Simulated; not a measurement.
# C8H24Au2P2: the cost of one run

Computed with an electronic-structure code (DFT PBE, Gaussian basis def2-svp, unless a step's input says otherwise).

## (1) The structure to begin with

Bond lengths (14 of 34 bonds, heavy atoms first): Au1–C2 2.060 Å, Au1–P3 2.330 Å, P3–C7 1.830 Å, P3–C11 1.830 Å, P3–C15 1.830 Å, Au19–C20 2.060 Å, Au19–P21 2.330 Å, P21–C25 1.830 Å, P21–C29 1.830 Å, P21–C33 1.830 Å, C2–H4 1.100 Å, C2–H5 1.100 Å, C2–H6 1.100 Å, C7–H8 1.100 Å. Angles (14 of 62 angles, heavy atoms first): C2–Au1–P3 180.0°, Au1–P3–C7 114.8°, Au1–P3–C11 114.8°, Au1–P3–C15 114.8°, C7–P3–C11 103.6°, C7–P3–C15 103.6°, C11–P3–C15 103.6°, C20–Au19–P21 180.0°, Au19–P21–C25 114.8°, Au19–P21–C29 114.8°, Au19–P21–C33 114.8°, C25–P21–C29 103.6°, C25–P21–C33 103.6°, C29–P21–C33 103.6°.

As a file:

```xyz
36

Au    0.0000    0.0000    0.0000
C     0.0000    0.0000   -2.0600
P     0.0000    0.0000    2.3300
H     0.8891   -0.5335   -2.4272
H    -0.9066   -0.5033   -2.4272
H     0.0175    1.0368   -2.4272
C    -1.4240    0.8544    3.0990
H    -1.5277    1.8594    2.6640
H    -2.3422    0.2782    2.9126
H    -1.2591    0.9399    4.1832
C    -0.0279   -1.6604    3.0990
H    -1.0214   -1.8476    3.5325
H     0.1879   -2.4223    2.3355
H     0.7329   -1.7107    3.8918
C     1.4519    0.8060    3.0990
H     1.9929    0.0749    3.7176
H     2.1204    1.1860    2.3124
H     1.1163    1.6423    3.7298
Au    3.3500    0.0000    0.0000
C     3.3500   -1.9985   -0.4996
P     3.3500    2.2604    0.5651
H     2.4073   -2.4595   -0.1697
H     3.4473   -2.1043   -1.5902
H     4.1954   -2.5004   -0.0061
C     4.8597    3.1742    0.0806
H     5.7444    2.5487    0.2708
H     4.8106    3.4233   -0.9897
H     4.9329    4.1006    0.6692
C     1.9962    3.2397   -0.1813
H     2.4148    3.9489   -0.9104
H     1.2920    2.5647   -0.6898
H     1.4667    3.7948    0.6070
C     3.1941    2.6055    2.3555
H     2.4682    3.4171    2.5112
H     2.8479    1.6999    2.8752
H     4.1725    2.9070    2.7579
```

## (2) Relaxing the atoms: C8H24Au2P2

The input, input.yaml:

```yaml
relax:
  f_tol: 0.001
  max_steps: 200
crystal:
  periodic: [false, false, false]
  atoms:
    - { symbol: Au, position_ang: [0.0, 0.0, 0.0] }
    - { symbol: C, position_ang: [0.0, 0.0, -2.06] }
    - { symbol: P, position_ang: [0.0, 0.0, 2.33] }
    - { symbol: H, position_ang: [0.88914, -0.53348, -2.42719] }
    - { symbol: H, position_ang: [-0.90658, -0.50327, -2.42719] }
    - { symbol: H, position_ang: [0.01745, 1.03676, -2.42719] }
    - { symbol: C, position_ang: [-1.42395, 0.85437, 3.09897] }
    - { symbol: H, position_ang: [-1.52771, 1.85939, 2.66403] }
    - { symbol: H, position_ang: [-2.34223, 0.27815, 2.91258] }
    - { symbol: H, position_ang: [-1.25906, 0.93986, 4.18317] }
    - { symbol: C, position_ang: [-0.02792, -1.66037, 3.09897] }
    - { symbol: H, position_ang: [-1.0214, -1.84758, 3.5325] }
    - { symbol: H, position_ang: [0.1879, -2.42229, 2.33549] }
    - { symbol: H, position_ang: [0.73293, -1.71068, 3.89179] }
    - { symbol: C, position_ang: [1.45188, 0.80601, 3.09897] }
    - { symbol: H, position_ang: [1.9929, 0.07489, 3.71764] }
    - { symbol: H, position_ang: [2.12038, 1.18595, 2.31236] }
    - { symbol: H, position_ang: [1.1163, 1.64235, 3.72977] }
    - { symbol: Au, position_ang: [3.35, 0.0, 0.0] }
    - { symbol: C, position_ang: [3.35, -1.99849, -0.49962] }
    - { symbol: P, position_ang: [3.35, 2.26043, 0.56511] }
    - { symbol: H, position_ang: [2.40731, -2.45946, -0.16971] }
    - { symbol: H, position_ang: [3.44734, -2.10434, -1.59018] }
    - { symbol: H, position_ang: [4.19535, -2.50035, -0.00614] }
    - { symbol: C, position_ang: [4.85971, 3.17418, 0.08063] }
    - { symbol: H, position_ang: [5.74438, 2.54872, 0.27077] }
    - { symbol: H, position_ang: [4.81058, 3.42326, -0.98968] }
    - { symbol: H, position_ang: [4.93295, 4.10061, 0.66916] }
    - { symbol: C, position_ang: [1.99617, 3.23967, -0.1813] }
    - { symbol: H, position_ang: [2.41485, 3.94894, -0.91044] }
    - { symbol: H, position_ang: [1.292, 2.56472, -0.68983] }
    - { symbol: H, position_ang: [1.46671, 3.7948, 0.60705] }
    - { symbol: C, position_ang: [3.19413, 2.60546, 2.35552] }
    - { symbol: H, position_ang: [2.46823, 3.41715, 2.51121] }
    - { symbol: H, position_ang: [2.84786, 1.6999, 2.87519] }
    - { symbol: H, position_ang: [4.17248, 2.90703, 2.75788] }
basis:
  gaussian: { orbitals: def2-svp }
hamiltonian:
  xc: pbe
```

The run is started by

```console
> dft run input.yaml --threads 8 --pin off --max-ram 10240MiB --backend cpu --events-out ev --progress --plain --runs-dir out
```

What time and memory should one allow on 8 threads of Arm Neoverse N1, shared host?

About 25 min, with a peak of 0.88 GiB.
